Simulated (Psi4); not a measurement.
**ZrO2 (SMILES [O]=[Zr]=[O]): CAM-B3LYP/def2-TZVP (core potential)**

Aim: the energy change on altering one bond length of ZrO2 at CAM-B3LYP/def2-TZVP (core potential), from 2 runs. 

The results are computed with Psi4 1.11.

**1. The structure to begin with**

ZrO2: 3 atoms, total charge 0, spin state singlet. As SMILES, `[O]=[Zr]=[O]`. The shape is that of a PBE0-D4/def2-TZVP optimisation.

Bond lengths: O1–Zr2 1.761 Å, Zr2–O3 1.761 Å. Angles: O1–Zr2–O3 107.9°.

**2. The energy at CAM-B3LYP/def2-TZVP (core potential)**

Contents of input.json:

```json
{
 "schema_name": "qcschema_input",
 "schema_version": 1,
 "molecule": {
  "schema_name": "qcschema_molecule",
  "schema_version": 2,
  "symbols": ["O", "Zr", "O"],
  "geometry": [1.23682575, 2.36688197, 0.73396963, 0.65856955, -0.91028107, 0.66480565, -1.8953953, -1.4566009, -1.3985863],
  "molecular_charge": 0,
  "molecular_multiplicity": 1,
  "fix_symmetry": "c1",
  "fix_com": true,
  "fix_orientation": true
 },
 "driver": "energy",
 "model": {
  "method": "cam-b3lyp",
  "basis": "def2-TZVP"
 },
 "keywords": {
  "puream": true,
  "e_convergence": 1e-09,
  "d_convergence": 1e-08,
  "scf_type": "pk",
  "dft_radial_points": 99,
  "dft_spherical_points": 590,
  "scf_properties": ["MULLIKEN_CHARGES", "DIPOLE", "QUADRUPOLE"]
 }
}
```

On the command line:

```bash
$ psi4 --qcschema input.json -n 1 --memory 1600MB
```

stdout:

```text
[...]
    !!!  WARNING: ECP capability is in beta. Please check occupations closely.  !!!
[...]
  Running in c1 symmetry.
[...]
  Nuclear repulsion =   69.572827836937932
[...]
  Multiplicity = 1
[...]
  Nalpha       = 14
  Nbeta        = 14
[...]
    Number of basis functions: 102
[...]
   @RKS iter   1:  -196.66005099489360   -4.04778e-02   1.42039e-02 ADIIS/DIIS
[...]
   @RKS iter  14:  -197.51909745454537   -1.72236e-11   7.14458e-09 DIIS
[...]
    Orbital Energies [Eh]
    ---------------------
    Doubly Occupied:
       1A    -19.132693     2A    -19.132689     3A     -2.193481
       4A     -1.353500     5A     -1.343134     6A     -1.326722
       7A     -0.894871     8A     -0.879025     9A     -0.387213
      10A     -0.370448    11A     -0.363827    12A     -0.346736
      13A     -0.329311    14A     -0.300733
[...]
  @RKS Final Energy:  -197.51909745454537
   => Energetics <=
    Nuclear Repulsion Energy =             69.5728278369379325
    One-Electron Energy =                -426.1329116185696080
    Two-Electron Energy =                 175.7827891010549592
    DFT Exchange-Correlation Energy =     -16.7418027739686934
    Empirical Dispersion Energy =           0.0000000000000000
    VV10 Nonlocal Energy =                  0.0000000000000000
    Total Energy =                       -197.5190974545453741
[...]
 Multipole Moments:
 ------------------------------------------------------------------------------------
     Multipole            Electronic (a.u.)      Nuclear  (a.u.)        Total (a.u.)
 ------------------------------------------------------------------------------------
 L = 1.  Multiply by 2.5417464519 to convert [e a0] to [Debye]
 Dipole X            :         -1.0098284            2.6342782            1.6244498
 Dipole Y            :          1.3957572           -3.6411243           -2.2453671
 Dipole Z            :         -1.0210534            2.6607344            1.6396811
 Magnitude           :                                                    3.2201032
 L = 2.  Multiply by 1.3450342976 to convert [e a0^2] to [Debye ang]
 Quadrupole XX       :        -69.6071715           46.1826565          -23.4245151
 Quadrupole XY       :        -44.4033093           38.3122398           -6.0910695
[...]
  Mulliken Charges: (a.u.)
   Center  Symbol    Alpha    Beta     Spin     Total
       1     O     4.31788  4.31788  0.00000 -0.63576
       2    ZR     5.36425  5.36425  0.00000  1.27151
       3     O     4.31788  4.31788  0.00000 -0.63575
   Total alpha = 14.00000, Total beta = 14.00000, Total charge = -0.00000
[...]
```

The result, in JSON:

```text
{
 "driver": "energy",
 "model": {
  "method": "cam-b3lyp",
  "basis": "def2-TZVP"
 },
 "success": true,
 "return_result": -197.51909745454537,
 "properties": {
  "calcinfo_nbasis": 102,
  "calcinfo_nmo": 102,
  "calcinfo_nalpha": 14,
  "calcinfo_nbeta": 14,
  "calcinfo_natom": 3,
  "nuclear_repulsion_energy": 69.57282783693793,
  "return_energy": -197.51909745454537,
  "scf_one_electron_energy": -426.1329116185696,
  "scf_two_electron_energy": 175.78278910105496,
  "scf_xc_energy": -16.741802773968693,
  "scf_dipole_moment": [1.624449770067029, -2.245367101292645, 1.6396810572348617],
  "scf_total_energy": -197.51909745454537,
  "scf_iterations": 14
 }
}
```

Run time: 15 s. Hardware: 1 thread of Intel Xeon Platinum 8375C at 2.90GHz (Ice Lake), shared host; peak memory 0.73 GiB.

**3. The distorted shape, same level**

Contents of job.inp:

```
memory 1600 mb

molecule m {
  0 1
  O
  Zr 1 2.0256
  O 2 1.761356 1 107.92594
  symmetry c1
  no_reorient
  no_com
}

set {
  basis def2-TZVP
  puream true
  e_convergence 1e-09
  d_convergence 1e-08
  scf_type pk
  dft_radial_points 99
  dft_spherical_points 590
}

e_tot = energy("cam-b3lyp")
print_variables()
```

On the command line:

```bash
$ psi4 job.inp job.out -n 1
```

job.out:

```text
[...]
    !!!  WARNING: ECP capability is in beta. Please check occupations closely.  !!!
[...]
  Running in c1 symmetry.
[...]
  Nuclear repulsion =   64.966800626228590
[...]
  Multiplicity = 1
[...]
  Nalpha       = 14
  Nbeta        = 14
[...]
    Number of basis functions: 102
[...]
   @RKS iter   1:  -196.52328588298732   -1.10440e-01   1.45123e-02 DIIS/ADIIS
[...]
   @RKS iter  16:  -197.48239930090762   -1.00613e-11   5.19898e-09 DIIS
[...]
    Orbital Energies [Eh]
    ---------------------
    Doubly Occupied:
       1A    -19.164869     2A    -19.125103     3A     -2.229517
       4A     -1.382479     5A     -1.363156     6A     -1.353611
       7A     -0.916017     8A     -0.871448     9A     -0.386369
      10A     -0.383011    11A     -0.381855    12A     -0.316655
      13A     -0.304168    14A     -0.286487
[...]
  @RKS Final Energy:  -197.48239930090762
   => Energetics <=
    Nuclear Repulsion Energy =             64.9668006262285900
    One-Electron Energy =                -416.6963920069689493
    Two-Electron Energy =                 170.8823401096338159
    DFT Exchange-Correlation Energy =     -16.6351480298010550
    Empirical Dispersion Energy =           0.0000000000000000
    VV10 Nonlocal Energy =                  0.0000000000000000
    Total Energy =                       -197.4823993009076162
[...]
 Multipole Moments:
 ------------------------------------------------------------------------------------
     Multipole            Electronic (a.u.)      Nuclear  (a.u.)        Total (a.u.)
 ------------------------------------------------------------------------------------
 L = 1.  Multiply by 2.5417464519 to convert [e a0] to [Debye]
 Dipole X            :        -16.1010806           13.6995642           -2.4015164
 Dipole Y            :        -14.7182996           12.1269627           -2.5913369
 Dipole Z            :          0.0000000            0.0000000            0.0000000
 Magnitude           :                                                    3.5330310
[...]
```

It took 16 s on 1 thread of Intel Xeon Platinum 8375C at 2.90GHz (Ice Lake), shared host; peak memory 0.73 GiB.

**4. What came out**

At CAM-B3LYP/def2-TZVP (core potential):

| quantity | value |
| --- | --- |
| first shape: total energy | -197.51910 Eh |
| first shape: dipole moment | 8.18 D |
| first shape: HOMO energy | -8.18 eV |
| first shape: LUMO energy | -2.32 eV |
| first shape: HOMO–LUMO gap | 5.86 eV |
| distorted shape: total energy | -197.48240 Eh |
| distorted shape: dipole moment | 8.98 D |
| distorted shape: HOMO energy | -7.80 eV |
| distorted shape: LUMO energy | -2.70 eV |
| distorted shape: HOMO–LUMO gap | 5.09 eV |
| energy change with the O1–Zr2 bond stretched from 1.761 to 2.026 Å | 0.999 eV |

**Reading.** With the O1–Zr2 bond stretched from 1.761 to 2.026 Å the energy rises by 1.00 eV (96.4 kJ/mol). The first shape isn't relaxed at this level, so the change isn't measured from a minimum. Mulliken charges (first shape) run from -0.64 on O1 to +1.27 on Zr2.
